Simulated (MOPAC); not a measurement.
**CH4Be (BeMeH): PM6-DH+ (COSMO ε = 200, solvent radius 0.5 angstrom, surface segments 92)**

What is the vertical ionisation energy of CH4Be (BeMeH) at PM6-DH+ (COSMO ε = 200, solvent radius 0.5 angstrom, surface segments 92)? 

The calculation is run with MOPAC 23.2.5.

5 further runs of the same task are left out: 1 that didn't finish, 4 set aside as unsound or not needed.

## (1) The system as given

CH4Be has 6 atoms, charge 0, and is taken as a singlet. As SMILES, `[H][Be][CH3]`. Geometry: a GFN2-xTB relaxation, a rough one for these elements and not checked as a minimum.

Bond lengths: Be1–C2 1.726 Å, C2–H3 1.092 Å, C2–H4 1.092 Å, C2–H5 1.092 Å, Be1–H6 1.281 Å. Angles: Be1–C2–H3 114.5°, Be1–C2–H4 114.2°, Be1–C2–H5 114.2°, C2–Be1–H6 179.6°, H3–C2–H4 104.2°, H3–C2–H5 104.3°, H4–C2–H5 104.2°.

## (2) The charge distribution at PM6-DH+ (COSMO ε = 200, solvent radius 0.5 angstrom, surface segments 92)

Input file mol.xyz:

```xyz
6

Be    -0.008130     0.005930    -1.161750
C      0.001650     0.000210     0.563950
H     -0.430450     0.891450     1.022720
H      0.998090    -0.072360     1.005040
H     -0.550560    -0.828180     1.012550
H     -0.010600     0.002940    -2.442520
```

Input file ch4be.mop:

```
PM6-DH+ SUPER 1SCF RSOLV=0.5 EPS=200 PI NSPA=92 MULLIK PRTINT AUX(PRECISION=6) THREADS=1
mol.xyz

Be   0.000000  1    0.000000  1    0.000000  1     0   0   0
C    1.725737  1    0.000000  1    0.000000  1     1   0   0
H    1.091554  1  114.540237  1    0.000000  1     2   1   0
H    1.092117  1  114.158830  1  239.946787  1     2   1   3
H    1.091974  1  114.233437  1  120.181576  1     2   1   3
H    3.601890  1    8.352797  1  179.875410  1     3   1   2
```

On the command line:

```bash
$ obabel mol.xyz -omopin -xk "PM6-DH+ SUPER 1SCF RSOLV=0.5 EPS=200 PI NSPA=92 MULLIK PRTINT AUX(PRECISION=6) THREADS=1" -O ch4be.mop
$ mopac ch4be.mop
```

ch4be.out:

```text
MOPAC v23.2.5
PM6-DH+ CALCULATION RESULTS
[...]
           Empirical Formula: C H4 Be  =     6 atoms
      MOLECULAR POINT GROUP   :   C3v
[...]
          *                 WARNING                   *
          *                                           *
[...]
          *              END OF WARNING               *
          *                                           *
[...]
     SCF FIELD WAS ACHIEVED
[...]
          FINAL HEAT OF FORMATION =         13.30489 KCAL/MOL =      55.66767 KJ/MOL
          VAN DER WAALS AREA      =         84.93 SQUARE ANGSTROMS
          DIELECTRIC ENERGY       =         -0.05463 EV
          COSMO AREA              =         84.93 SQUARE ANGSTROMS
          COSMO VOLUME            =         66.31 CUBIC ANGSTROMS
          IONIZATION POTENTIAL    =         11.221678 EV
          HOMO LUMO ENERGIES (EV) =        -11.222  4.138
          NO. OF FILLED LEVELS    =          5
          MOLECULAR WEIGHT        =         25.0548         POINT GROUP:  C3v
[...]
                             CARTESIAN COORDINATES
   1   Be        0.000000000     0.000000000     0.000000000
   2    C        1.725737000     0.000000000     0.000000000
   3    H        2.179094499     0.992953731     0.000000000
   4    H        2.172705019    -0.499032911    -0.862499441
   5    H        2.173943477    -0.500605379     0.860762700
   6    H       -1.280746208    -0.008601338    -0.001137786
[...]
              NET ATOMIC CHARGES AND DIPOLE CONTRIBUTIONS
  ATOM NO.   TYPE          CHARGE      No. of ELECS.   s-Pop       p-Pop
    1         Be           0.436994        1.5630     0.81045     0.75256
    2          C          -0.840354        4.8404     1.10322     3.73713
    3          H           0.166997        0.8330     0.83300
    4          H           0.167131        0.8329     0.83287
    5          H           0.167121        0.8329     0.83288
    6          H          -0.097889        1.0979     1.09789
 DIPOLE           X         Y         Z       TOTAL
 POINT-CHG.    -1.126    -0.002    -0.001     1.126
 HYBRID         1.278     0.008     0.001     1.278
 SUM            0.152     0.006    -0.000     0.152
[...]
 * JOB ENDED NORMALLY *
[...]
```

Wall time 0.04 s (1 thread of Arm Neoverse V2, shared host).

Atomic charges (e):

```
atom  program's own  Mulliken
 Be1         +0.437    +0.603
  C2         -0.840    -1.075
  H3         +0.167    +0.205
  H4         +0.167    +0.205
  H5         +0.167    +0.205
  H6         -0.098    -0.142
```

## (3) The doublet cation at the same level

mol.xyz, as its differences from that of step 2:

```diff
@@ -1,3 +1,3 @@
 6
-
+CH4Be, PM6-DH+
 Be    -0.008130     0.005930    -1.161750
```

Input file run.mop:

```
PM6-DH+ EPS=200 PI 1SCF SUPER UHF NSPA=92 RSOLV=0.5 CHARGE=1 PRTINT MULLIK THREADS=1 AUX(PRECISION=6)
CH4Be, PM6-DH+

Be   0.000000  1    0.000000  1    0.000000  1     0   0   0
C    1.725737  1    0.000000  1    0.000000  1     1   0   0
H    1.091554  1  114.540237  1    0.000000  1     2   1   0
H    1.092117  1  114.158830  1  239.946787  1     2   1   3
H    1.091974  1  114.233437  1  120.181576  1     2   1   3
H    3.601890  1    8.352797  1  179.875410  1     3   1   2
```

On the command line:

```bash
$ obabel mol.xyz -omopin -xk "PM6-DH+ EPS=200 PI 1SCF SUPER UHF NSPA=92 RSOLV=0.5 CHARGE=1 PRTINT MULLIK THREADS=1 AUX(PRECISION=6)" -O run.mop
$ mopac run.mop
```

run.out:

```text
MOPAC v23.2.5
PM6-DH+ CALCULATION RESULTS
[...]
           Empirical Formula: C H4 Be  =     6 atoms
      MOLECULAR POINT GROUP   :   C3v
[...]
          *                 WARNING                   *
          *                                           *
[...]
          *              END OF WARNING               *
          *                                           *
[...]
     SCF FIELD WAS ACHIEVED
[...]
          FINAL HEAT OF FORMATION =        196.62960 KCAL/MOL =     822.69824 KJ/MOL
          VAN DER WAALS AREA      =         84.93 SQUARE ANGSTROMS
          DIELECTRIC ENERGY       =         -3.09985 EV
          COSMO AREA              =         84.93 SQUARE ANGSTROMS
          COSMO VOLUME            =         66.31 CUBIC ANGSTROMS
          IONIZATION POTENTIAL    =         12.793166 EV
          ALPHA SOMO LUMO (EV)    =        -12.839  1.619
          BETA  SOMO LUMO (EV)    =        -12.793 -4.674
          NO. OF ALPHA ELECTRONS  =          5
          NO. OF BETA  ELECTRONS  =          4
          MOLECULAR WEIGHT        =         25.0548         POINT GROUP:  C3v
[...]
                             CARTESIAN COORDINATES
   1   Be        0.000000000     0.000000000     0.000000000
   2    C        1.725737000     0.000000000     0.000000000
   3    H        2.179094499     0.992953731     0.000000000
   4    H        2.172705019    -0.499032911    -0.862499441
   5    H        2.173943477    -0.500605379     0.860762700
   6    H       -1.280746208    -0.008601338    -0.001137786
[...]
              NET ATOMIC CHARGES AND DIPOLE CONTRIBUTIONS
  ATOM NO.   TYPE          CHARGE      No. of ELECS.   s-Pop       p-Pop
    1         Be           0.679724        1.3203     0.70119     0.61909
    2          C          -0.416251        4.4163     1.15908     3.25717
    3          H           0.255181        0.7448     0.74482
    4          H           0.255480        0.7445     0.74452
    5          H           0.255585        0.7444     0.74441
    6          H          -0.029719        1.0297     1.02972
 DIPOLE           X         Y         Z       TOTAL
 POINT-CHG.    -0.249    -0.006    -0.001     0.249
 HYBRID         1.893     0.016     0.002     1.893
 SUM            1.644     0.010     0.001     1.644
[...]
                    (S**2)  =    0.751768
[...]
 * JOB ENDED NORMALLY *
[...]
```

Wall time 0.04 s (1 thread of Arm Neoverse V2, shared host).

Atomic charges (e):

```
atom  program's own  Mulliken
 Be1         +0.680    +0.812
  C2         -0.416    -0.700
  H3         +0.255    +0.311
  H4         +0.255    +0.311
  H5         +0.256    +0.312
  H6         -0.030    -0.047
```

## (4) Results

Level: PM6-DH+ (COSMO ε = 200, solvent radius 0.5 angstrom, surface segments 92).

| quantity | value |
| --- | --- |
| singlet CH4Be: dipole moment | 0.15 D |
| singlet CH4Be: HOMO energy | -11.22 eV |
| singlet CH4Be: LUMO energy | 4.14 eV |
| singlet CH4Be: HOMO–LUMO gap | 15.36 eV |
| singlet CH4Be: heat of formation | 13.3 kcal/mol |
| doublet cation: HOMO energy (over α and β) | -12.79 eV |
| doublet cation: LUMO energy (over α and β) | -4.67 eV |
| doublet cation: heat of formation | 196.6 kcal/mol |
| doublet cation: ⟨S²⟩ | 0.752 |
| vertical ionisation energy (to the doublet cation) | 7.950 eV |

What this shows: Removing an electron at fixed nuclei costs 7.95 eV (767 kJ/mol). The continuum is in equilibrium with both charges, so this lies below a true vertical value in solution, where the slow polarisation stays frozen.
